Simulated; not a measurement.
# CH5ClSeSi: polarisability from point charges

Wanted for CH5ClSeSi: a polarisability from point charges. SMILES: C[Se][SiH2]Cl.

Computed with an electronic-structure code, driven from Python. Level of theory: PBE0/def2-SVPD.

### 1 Starting point

Bond lengths: C1–Se2 1.880 Å, Se2–Si3 2.293 Å, Si3–Cl4 2.025 Å, C1–H5 1.139 Å, C1–H6 1.153 Å, C1–H7 1.100 Å, Si3–H8 1.505 Å, Si3–H9 1.490 Å. Angles: C1–Se2–Si3 91.5°, Se2–C1–H5 112.2°, Se2–C1–H6 112.8°, Se2–C1–H7 113.0°, H5–C1–H6 105.0°, H5–C1–H7 105.7°, H6–C1–H7 107.6°, Se2–Si3–Cl4 108.9°, Se2–Si3–H8 106.1°, Se2–Si3–H9 109.5°, Cl4–Si3–H8 109.8°, Cl4–Si3–H9 114.2°, H8–Si3–H9 108.0°.

No structure file is read: the coordinates are typed or built in the script.

### 2 The code

Contents of field.py:

```python
"""Dipole of CH5ClSeSi in the field of point charges."""

import logging
import sys

import dft as az
import numpy as np

logging.basicConfig(stream=sys.stdout, format="%(levelname)s %(message)s")
logger = logging.getLogger("dft_job")
logger.setLevel(logging.INFO)

geometry_ang = [
    ("C", (0.0708, 1.1836, -0.9278)),
    ("Se", (1.5037, 0.1911, -0.2232)),
    ("Si", (0.0721, -1.138, 0.9785)),
    ("Cl", (-0.9795, -2.299, -0.3052)),
    ("H", (0.4226, 2.0163, -1.6204)),
    ("H", (-0.5466, 1.7153, -0.1126)),
    ("H", (-0.6226, 0.5722, -1.5242)),
    ("H", (0.9395, -2.0022, 1.8542)),
    ("H", (-0.7715, -0.2857, 1.8635)),
]
system = az.Crystal.molecule()
for symbol, xyz in geometry_ang:
    system = system.atom(symbol, xyz)

job = system.calculation().basis(gaussian="def2-SVPD").functional("pbe0").forces()
# charges +q and -q at -R and +R make a nearly even field 2 k q / R^2 at the centre
centre = np.mean([site.position_ang for site in system.cartesian_sites], axis=0)
field = 2 * 14.399645 * 3.0 / 25.0 ** 2


def dipole(axis, sign):
    arm = 25.0 * np.eye(3)[axis]
    pair = [{"charge": sign * 3.0, "position_ang": (centre - arm).tolist()}, {"charge": -sign * 3.0, "position_ang": (centre + arm).tolist()}]
    deck = job.input().set(az.key.basis.gaussian.point_charges, pair)
    return np.array(az.Session.from_dict(deck).plan().execute().report["charge_distribution"]["dipole_moment_e_ang"])


logger.info(f"field {field:.4f} V/A")
alpha = np.array([(dipole(axis, 1) - dipole(axis, -1)) / (2 * field) * 14.399645 for axis in range(3)])
logger.info("polarisability tensor (A^3)")
print(np.array2string(alpha, precision=3, suppress_small=True))
logger.info(f"mean {np.trace(alpha) / 3:.3f} A^3 = {np.trace(alpha) / 3 / 0.14818471:.2f} bohr^3")
```

### 3 The input behind the calls

The package turns the script's settings into the engine's input (first run):

```yaml
crystal:
  periodic: [false, false, false]
  atoms:
    - { symbol: C, position_ang: [0.0708, 1.1836, -0.9278] }
    - { symbol: Se, position_ang: [1.5037, 0.1911, -0.2232] }
    - { symbol: Si, position_ang: [0.0721, -1.138, 0.9785] }
    - { symbol: Cl, position_ang: [-0.9795, -2.299, -0.3052] }
    - { symbol: H, position_ang: [0.4226, 2.0163, -1.6204] }
    - { symbol: H, position_ang: [-0.5466, 1.7153, -0.1126] }
    - { symbol: H, position_ang: [-0.6226, 0.5722, -1.5242] }
    - { symbol: H, position_ang: [0.9395, -2.0022, 1.8542] }
    - { symbol: H, position_ang: [-0.7715, -0.2857, 1.8635] }
basis:
  gaussian:
    orbitals: def2-SVPD
    point_charges:
      - { charge: 3.0, position_ang: [-24.990166666666667, -0.0051555555555555, -0.0019111111111111227] }
      - { charge: -3.0, position_ang: [25.009833333333333, -0.0051555555555555, -0.0019111111111111227] }
hamiltonian:
  xc: pbe0
output:
  forces: true
```

### 4 The run

On the command line:

```bash
> python field.py
```

Log:

```text
INFO field 0.1382 V/A
INFO polarisability tensor (A^3)
[[11.937  1.181 -0.023]
 [ 1.192 13.012 -1.055]
 [-0.021 -1.062 11.599]]
INFO mean 12.183 A^3 = 82.21 bohr^3
```

It took 65 s on 1 thread of Arm Neoverse V1, shared host; peak memory 0.47 GiB.

### 5 Inputs of later runs

The engine's inputs for some of the other runs:

Run 2, against run 1:

```diff
@@ -17,2 +17,2 @@
-      - { charge: 3.0, position_ang: [-24.990166666666667, -0.0051555555555555, -0.0019111111111111227] }
-      - { charge: -3.0, position_ang: [25.009833333333333, -0.0051555555555555, -0.0019111111111111227] }
+      - { charge: -3.0, position_ang: [-24.990166666666667, -0.0051555555555555, -0.0019111111111111227] }
+      - { charge: 3.0, position_ang: [25.009833333333333, -0.0051555555555555, -0.0019111111111111227] }
```

Run 3, against run 1:

```diff
@@ -17,2 +17,2 @@
-      - { charge: 3.0, position_ang: [-24.990166666666667, -0.0051555555555555, -0.0019111111111111227] }
-      - { charge: -3.0, position_ang: [25.009833333333333, -0.0051555555555555, -0.0019111111111111227] }
+      - { charge: 3.0, position_ang: [0.009833333333333348, -25.005155555555554, -0.0019111111111111227] }
+      - { charge: -3.0, position_ang: [0.009833333333333348, 24.994844444444446, -0.0019111111111111227] }
```

Run 5, against run 1:

```diff
@@ -17,2 +17,2 @@
-      - { charge: 3.0, position_ang: [-24.990166666666667, -0.0051555555555555, -0.0019111111111111227] }
-      - { charge: -3.0, position_ang: [25.009833333333333, -0.0051555555555555, -0.0019111111111111227] }
+      - { charge: 3.0, position_ang: [0.009833333333333348, -0.0051555555555555, -25.00191111111111] }
+      - { charge: -3.0, position_ang: [0.009833333333333348, -0.0051555555555555, 24.99808888888889] }
```

### 6 Run by run

The 6 runs, in the order started:

```
run                        point charges  energy (eV)  SCF cycles  CPU time (s)
  1  [charge: 3.0, position_ang: [-24.99  -86838.8200          16            11
  2  [charge: -3.0, position_ang: [-24.9  -86838.8633          16            11
  3  [charge: 3.0, position_ang: [0.00,   -86838.8742          16            11
  4  [charge: -3.0, position_ang: [0.00,  -86838.8106          16            11
  5  [charge: 3.0, position_ang: [0.00,   -86838.8483          16            11
  6  [charge: -3.0, position_ang: [0.00,  -86838.8345          16            11
```

Totals hang on method, basis and potentials, so only like runs compare.

### 7 Summary of results

```
           quantity      value
mean polarisability  12.183 Å³
      runs compared          6
```

What this shows: The polarisability is static and depends on diffuse functions in the basis. All 6 runs converged. The geometry is a force-field or estimated start, not a minimum of this method, and the basis set is short of its limit. The field of two point charges is only nearly even.
